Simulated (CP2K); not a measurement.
**GFN2-xTB run of C2H8OSi (SMILES CC[SiH2]O)**

Aim: the energy change on altering one bond length of C2H8OSi at GFN2-xTB, from 2 runs. 

The calculation is run with CP2K 2026.2.

1 further run of the same task is left out (set aside as unsound or not needed).

### Step 1. The system as given

The species is C2H8OSi (12 atoms), meant as a singlet with charge 0. SMILES: `CC[SiH2]O`. Geometry: relaxed at PBE0-D4/def2-TZVP. This is one conformer, not always the lowest.

Bond lengths: C1–C2 1.526 Å, C2–Si3 1.868 Å, Si3–O4 1.653 Å, C1–H5 1.094 Å, C1–H6 1.093 Å, C1–H7 1.093 Å, C2–H8 1.096 Å, C2–H9 1.097 Å, Si3–H10 1.494 Å, Si3–H11 1.484 Å, O4–H12 0.957 Å. Some angles: C1–C2–Si3 113.6°, C2–Si3–O4 112.4°, C1–C2–H8 110.5°, C1–C2–H9 110.5°, Si3–C2–H8 108.4°, Si3–C2–H9 107.5°, C2–C1–H5 111.5°, C2–C1–H6 111.3°, C2–C1–H7 111.8°, C2–Si3–H10 108.7°.

### Step 2. The energy at GFN2-xTB

Input file calc.inp:

```
&GLOBAL
  PROJECT_NAME calc
  RUN_TYPE ENERGY
  PRINT_LEVEL MEDIUM
&END
&FORCE_EVAL
  METHOD Quickstep
  &DFT
    CHARGE 0
    MULTIPLICITY 1
    # Quickstep
    &QS
      METHOD XTB
      EPS_DEFAULT 1.0E-10
      &XTB
        GFN_TYPE TBLITE
        &TBLITE
          METHOD GFN2
        &END
        CHECK_ATOMIC_CHARGES F
      &END
    &END
    # no periodic images
    &POISSON
      PERIODIC NONE
      POISSON_SOLVER ANALYTIC
    &END
    # SCF settings
    &SCF
      SCF_GUESS ATOMIC
      EPS_SCF 1.0E-07
      MAX_SCF 150
      ADDED_MOS 2
      &DIAGONALIZATION
        ALGORITHM STANDARD
      &END
      &MIXING
        METHOD DIRECT_P_MIXING
        ALPHA 0.4
      &END
      &SMEAR ON
        METHOD FERMI_DIRAC
        ELECTRONIC_TEMPERATURE [K] 300
      &END
    &END
    &PRINT
      &MOMENTS
        PERIODIC F
        REFERENCE COM
        MAX_MOMENT 1
      &END
      &MO ON
        ENERGIES T
        OCCUPATION_NUMBERS T
        NDIGITS 6
        &EACH
          QS_SCF 0
        &END
        ADD_LAST NUMERIC
      &END
      &HIRSHFELD OFF
      &END
    &END
  &END
  &SUBSYS
    &CELL
      ABC [angstrom] 12.9 11.8 11.1
      PERIODIC NONE
    &END
    &COORD
      C     -1.462000    -0.315100    -0.130400
      C     -0.193100    -0.595200     0.670600
      Si     1.348100     0.138200    -0.088600
      O      1.258000     1.782700    -0.229600
      H     -1.384700    -0.701300    -1.150800
      H     -1.659100     0.758300    -0.198700
      H     -2.341400    -0.775300     0.326800
      H     -0.292100    -0.210900     1.691700
      H     -0.031100    -1.675800     0.767200
      H      1.555800    -0.473500    -1.435500
      H      2.530600    -0.124900     0.769100
      H      0.748100     2.137600    -0.957900
    &END
    &TOPOLOGY
      &CENTER_COORDINATES
      &END
    &END
  &END
&END
```

On the command line:

```console
OMP_NUM_THREADS=1 cp2k.psmp -i calc.inp > calc.out 2>&1
```

Standard output:

```text
CP2K| version string:                                       CP2K version 2026.2
[...]
 GLOBAL| Method name                                                        CP2K
[...]
 GLOBAL| Run type                                                         ENERGY
[...]
                             - Atoms:                                         12
[...]
                             - Spherical basis functions:                     29
[...]
 Number of electrons:                                                         26
[...]
  *** SCF run converged in    18 steps ***
[...]
  Fermi energy:                                                -0.19280543176345
[...]
 TB_DIPOLE| Moment [Debye]         -0.16365904       0.03048898      -1.03172582
 TB_DIPOLE| Derivative [a.u.]       0.00000000       0.00000000       0.00000000
[...]
 ENERGY| Total FORCE_EVAL ( QS ) energy [hartree]            -14.195437538320819
[...]
```

Wall time 1.5 s (1 thread of Intel Xeon at 2.70GHz, shared host); peak memory 0.19 GiB.

### Step 3. The distorted shape

Input file gas.inp:

```
&FORCE_EVAL
   METHOD Quickstep
   &DFT
      &QS
         METHOD XTB
         EPS_DEFAULT 1.0E-10
         &XTB
            GFN_TYPE TBLITE
            &TBLITE
               METHOD GFN2
            &END TBLITE
            CHECK_ATOMIC_CHARGES F
         &END XTB
      &END QS
      &POISSON
         PERIODIC NONE
         POISSON_SOLVER ANALYTIC
      &END POISSON
      &SCF
         SCF_GUESS ATOMIC
         EPS_SCF 1.0E-07
         MAX_SCF 150
         ADDED_MOS 2
         &DIAGONALIZATION
            ALGORITHM STANDARD
         &END DIAGONALIZATION
         &MIXING
            METHOD DIRECT_P_MIXING
            ALPHA 0.4
         &END MIXING
         &SMEAR ON
            METHOD FERMI_DIRAC
            ELECTRONIC_TEMPERATURE [K] 300
         &END SMEAR
      &END SCF
      &PRINT
         &MOMENTS
            PERIODIC F
            REFERENCE COM
            MAX_MOMENT 1
         &END MOMENTS
         &MO ON
            ENERGIES T
            OCCUPATION_NUMBERS T
            NDIGITS 6
            &EACH
               QS_SCF 0
            &END EACH
            ADD_LAST NUMERIC
         &END MO
         &HIRSHFELD OFF
         &END HIRSHFELD
      &END PRINT
   &END DFT
   &SUBSYS
      &CELL
         ABC 13.9 11.8 11.5
         PERIODIC NONE
      &END CELL
      &COORD
         C     -2.477139    -0.091016    -0.771212
         C     -0.193100    -0.595200     0.670600
         Si     1.348100     0.138200    -0.088600
         O      1.258000     1.782700    -0.229600
         H     -2.399839    -0.477216    -1.791612
         H     -2.674239     0.982384    -0.839512
         H     -3.356539    -0.551216    -0.314012
         H     -0.292100    -0.210900     1.691700
         H     -0.031100    -1.675800     0.767200
         H      1.555800    -0.473500    -1.435500
         H      2.530600    -0.124900     0.769100
         H      0.748100     2.137600    -0.957900
      &END COORD
      &TOPOLOGY
         &CENTER_COORDINATES
         &END CENTER_COORDINATES
      &END TOPOLOGY
   &END SUBSYS
&END FORCE_EVAL

&GLOBAL
   PROJECT_NAME gas
   RUN_TYPE ENERGY
   PRINT_LEVEL MEDIUM
&END GLOBAL
```

On the command line:

```console
OMP_NUM_THREADS=1 cp2k.psmp -i gas.inp > gas.out 2>&1
```

Standard output:

```text
CP2K| version string:                                       CP2K version 2026.2
[...]
 GLOBAL| Method name                                                        CP2K
[...]
 GLOBAL| Run type                                                         ENERGY
[...]
                             - Atoms:                                         12
[...]
                             - Spherical basis functions:                     29
[...]
 Number of electrons:                                                         26
[...]
  *** SCF run converged in    23 steps ***
[...]
  Fermi energy:                                                -0.34493856618683
[...]
 TB_DIPOLE| Moment [Debye]         -0.23695789      -0.21742801      -0.71583223
 TB_DIPOLE| Derivative [a.u.]       0.00000000       0.00000000       0.00000000
[...]
 ENERGY| Total FORCE_EVAL ( QS ) energy [hartree]            -14.022691781784834
[...]
```

Run time: 1.2 s. Hardware: 1 thread of Intel Xeon at 2.70GHz, shared host; peak memory 0.19 GiB.

### Step 4. What came out

At GFN2-xTB:

| quantity | value |
| --- | --- |
| first shape: total energy | -14.19544 Eh |
| first shape: dipole moment (from atomic charges alone) | 1.05 D |
| first shape: HOMO energy | -10.55 eV |
| first shape: LUMO energy | -4.35 eV |
| first shape: HOMO–LUMO gap | 6.20 eV |
| first shape: dispersion energy | -16.05 kJ/mol |
| distorted shape: total energy | -14.02269 Eh |
| distorted shape: dipole moment (from atomic charges alone) | 0.78 D |
| distorted shape: HOMO energy | -10.04 eV |
| distorted shape: LUMO energy | -8.73 eV |
| distorted shape: HOMO–LUMO gap | 1.30 eV |
| distorted shape: dispersion energy | -14.66 kJ/mol |
| energy change with the C1–C2 bond stretched from 1.526 to 2.748 Å | 4.701 eV |

One bond (distorted shape) is far stretched, which a spin-restricted single reference describes badly. With the C1–C2 bond stretched from 1.526 to 2.748 Å the energy rises by 4.70 eV (108 kcal/mol). The first shape isn't relaxed at this level, so the change isn't measured from a minimum. A restricted reference can't describe the breaking bond well at this length. The dipole (first shape) comes from point charges on the atoms alone, without atomic dipoles, so it is partial. The dipole (distorted shape) comes from point charges on the atoms alone, without atomic dipoles, so it is partial.
